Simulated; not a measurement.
# ZnGaC4N4: what a guessed cell relaxes into

Aim: relax a trial structure of ZnGaC4N4 and see where it ends.

Computed with an electronic-structure code (DFT PBE, scalar-relativistic, plane waves, PAW, unless a step's input says otherwise).

## Step 1: The starting structure

It takes space group P-43m (No. 215, cubic). Conventional cell: a = 5.857 Å, b = 5.857 Å, c = 5.857 Å, α = 90.00°, β = 90.00°, γ = 90.00°. Around Zn (site symmetry -43m) lie 4 C at 1.92 Å. Ga (site symmetry -43m) has 4 N at 1.99 Å in its first shell of neighbours. C (site symmetry 3m) is surrounded by 1 N at 1.17 Å and 1 Zn at 1.92 Å. N (site symmetry 3m) has 1 C at 1.17 Å and 1 Ga at 1.99 Å in its first shell of neighbours.

Coordinates:

```xyz
10
Lattice="5.8566 0.0000 0.0000 0.0000 5.8566 0.0000 0.0000 0.0000 5.8566" Properties=species:S:1:pos:R:3 pbc="T T T"
Zn    0.0000    0.0000    0.0000
Ga    2.9283    2.9283    2.9283
C     1.1068    1.1068    1.1068
C     1.1068    4.7499    4.7499
C     4.7499    1.1068    4.7499
C     4.7499    4.7499    1.1068
N     1.7823    1.7823    1.7823
N     1.7823    4.0744    4.0744
N     4.0744    1.7823    4.0744
N     4.0744    4.0744    1.7823
```

Recipe of the guess: two interpenetrating cyanide-bridged diamond nets (P-43m, No. 215). Lengths come from tabulated atomic sizes and are only a guess.

## Step 2: The guess as it stands, on a coarse mesh

The input, input.yaml:

```yaml
crystal:
  lattice:
    - [5.85664113, 0.0, 0.0]
    - [0.0, 5.85664113, 0.0]
    - [0.0, 0.0, 5.85664113]
  atoms:
    - { symbol: Zn, position: [0.0, 0.0, 0.0] }
    - { symbol: Ga, position: [0.5, 0.5, 0.5] }
    - { symbol: C, position: [0.18897871, 0.18897871, 0.18897871] }
    - { symbol: C, position: [0.18897871, 0.81102129, 0.81102129] }
    - { symbol: C, position: [0.81102129, 0.18897871, 0.81102129] }
    - { symbol: C, position: [0.81102129, 0.81102129, 0.18897871] }
    - { symbol: "N", position: [0.30431782, 0.30431782, 0.30431782] }
    - { symbol: "N", position: [0.30431782, 0.69568218, 0.69568218] }
    - { symbol: "N", position: [0.69568218, 0.30431782, 0.69568218] }
    - { symbol: "N", position: [0.69568218, 0.69568218, 0.30431782] }
basis:
  ecutwfc: 420
kpoints:
  mp_grid: { grid: [4, 4, 4] }
hamiltonian:
  xc: pbe
scf:
  occupations: { method: gaussian, width: 0.1 }
  lower_state_search: "off"
output:
  forces: true
  stress: true
  eigenvalues: true
```

Command:

```
dft run input.yaml --threads 1 --pin off --max-ram 2560MiB --backend cpu --events-out ev --progress --plain --runs-dir out
```

Standard output, cut to the lines that bear on the results:

```text
[...]
SCF converged after 11 iterations
Free energy (F): -9636.722189 eV
[...]
E sigma→0 (E₀):  -9636.698328 eV
Entropy (-TS):   -0.047722 eV (-4.772 meV/atom)
Fermi energy:    3.953325 eV
[...]
--- Forces (eV/Å), atoms counted from 1 ---
  atom   1  Zn    -0.00000000    -0.00000000    -0.00000000
  atom   2  Ga     0.00000000     0.00000000    -0.00000000
  atom   3  C      0.19820817     0.19820817     0.19820817
  atom   4  C      0.19820817    -0.19820817    -0.19820817
  atom   5  C     -0.19820817     0.19820817    -0.19820817
  atom   6  C     -0.19820817    -0.19820817     0.19820817
  atom   7  N      1.16006590     1.16006590     1.16006590
  atom   8  N      1.16006590    -1.16006590    -1.16006590
[...]
--- Stress (GPa, compression-positive) ---
        0.510138       0.000000      -0.000000
       -0.000000       0.510138       0.000000
        0.000000       0.000000       0.510138
  P = ⅓ Tr σ = 0.5101 GPa (5.101 kbar)
--- Band table (eV; the first three rows and the last of 10) ---
[...]
```

Wall time 16 s (1 thread of Intel Xeon at 2.50GHz (Skylake/Cascade Lake), shared host); peak memory 0.43 GiB.

From the probe: pressure 0.5 GPa, largest force 2.01 eV/Å, gap on this mesh none (metal). A guess like this is first relaxed loosely on the coarse mesh.

## Step 3: Spin check on a coarse mesh

The input, input.yaml:

```yaml
crystal:
  lattice:
    - [5.85664113, 0.0, 0.0]
    - [0.0, 5.85664113, 0.0]
    - [0.0, 0.0, 5.85664113]
  atoms:
    - { symbol: Zn, position: [0.0, 0.0, 0.0] }
    - { symbol: Ga, position: [0.5, 0.5, 0.5] }
    - { symbol: C, position: [0.18897871, 0.18897871, 0.18897871], spin: 1.0 }
    - { symbol: C, position: [0.18897871, 0.81102129, 0.81102129], spin: 1.0 }
    - { symbol: C, position: [0.81102129, 0.18897871, 0.81102129], spin: 1.0 }
    - { symbol: C, position: [0.81102129, 0.81102129, 0.18897871], spin: 1.0 }
    - { symbol: "N", position: [0.30431782, 0.30431782, 0.30431782], spin: 1.0 }
    - { symbol: "N", position: [0.30431782, 0.69568218, 0.69568218], spin: 1.0 }
    - { symbol: "N", position: [0.69568218, 0.30431782, 0.69568218], spin: 1.0 }
    - { symbol: "N", position: [0.69568218, 0.69568218, 0.30431782], spin: 1.0 }
basis:
  ecutwfc: 420
kpoints:
  mp_grid: { grid: [4, 4, 4] }
hamiltonian:
  xc: pbe
scf:
  occupations: { method: gaussian, width: 0.1 }
  lower_state_search: "off"
output:
  forces: true
  stress: true
  eigenvalues: true
  populations: true
magnetization:
  spin_polarized: true
```

Command:

```
dft run input.yaml --threads 1 --pin off --max-ram 2560MiB --backend cpu --events-out ev --progress --plain --runs-dir out
```

Standard output, cut to the lines that bear on the results:

```text
[...]
SCF converged after 22 iterations
Magnetization: 0.5193 μB (30.7597 up, 30.2403 down)
Absolute magnetization: 0.5302 μB (∫|ρ↑−ρ↓|, with the PAW one-centre terms)
Spin contamination: 0.0003 ħ² per cell (⟨S²⟩ above its minimum at these occupations)
[...]
Free energy (F): -9636.722556 eV
[...]
E sigma→0 (E₀):  -9636.700422 eV
Entropy (-TS):   -0.044267 eV (-4.427 meV/atom)
Fermi energy:    3.945792 eV
[...]
--- Löwdin populations: 10 sites ---
  site symbol       q [e]    m [muB]
     0     Zn     10.4451     0.0042
     1     Ga     12.2073     0.0891
     2      C      4.2381     0.0751
     3      C      4.2381     0.0751
     4      C      4.2381     0.0751
     5      C      4.2381     0.0751
     6      N      5.2059     0.0242
     7      N      5.2059     0.0242
     8      N      5.2059     0.0242
     9      N      5.2059     0.0242
  spilling = 0.009370 (of n_electrons = 61.000000)
```

Wall time 77 s (1 thread of Intel Xeon at 2.50GHz (Skylake/Cascade Lake), shared host); peak memory 0.5 GiB.

Site by site:

```
atom  moment in the atom's sphere (μB)  Löwdin electrons
 Zn1                              0.01             10.45
 Ga2                              0.01             12.21
  C3                              0.02              4.24
  C4                              0.02              4.24
  C5                              0.02              4.24
  C6                              0.02              4.24
  N7                              0.01              5.21
  N8                              0.01              5.21
  N9                              0.01              5.21
 N10                              0.01              5.21
```

The Löwdin counts miss 0.57 of the 61 electrons, which the atomic orbitals do not span, so they are no charges.

The same cell is solved with trial moments on C and N. The largest site moment that stays is 0.02 μB and the cell's total 0.52 μB. The workflow keeps spin only above 0.25 μB on a site, so the next run goes without spin, although a moment survived, so a magnetic state may lie a little lower.

[end of part 1 of 4]
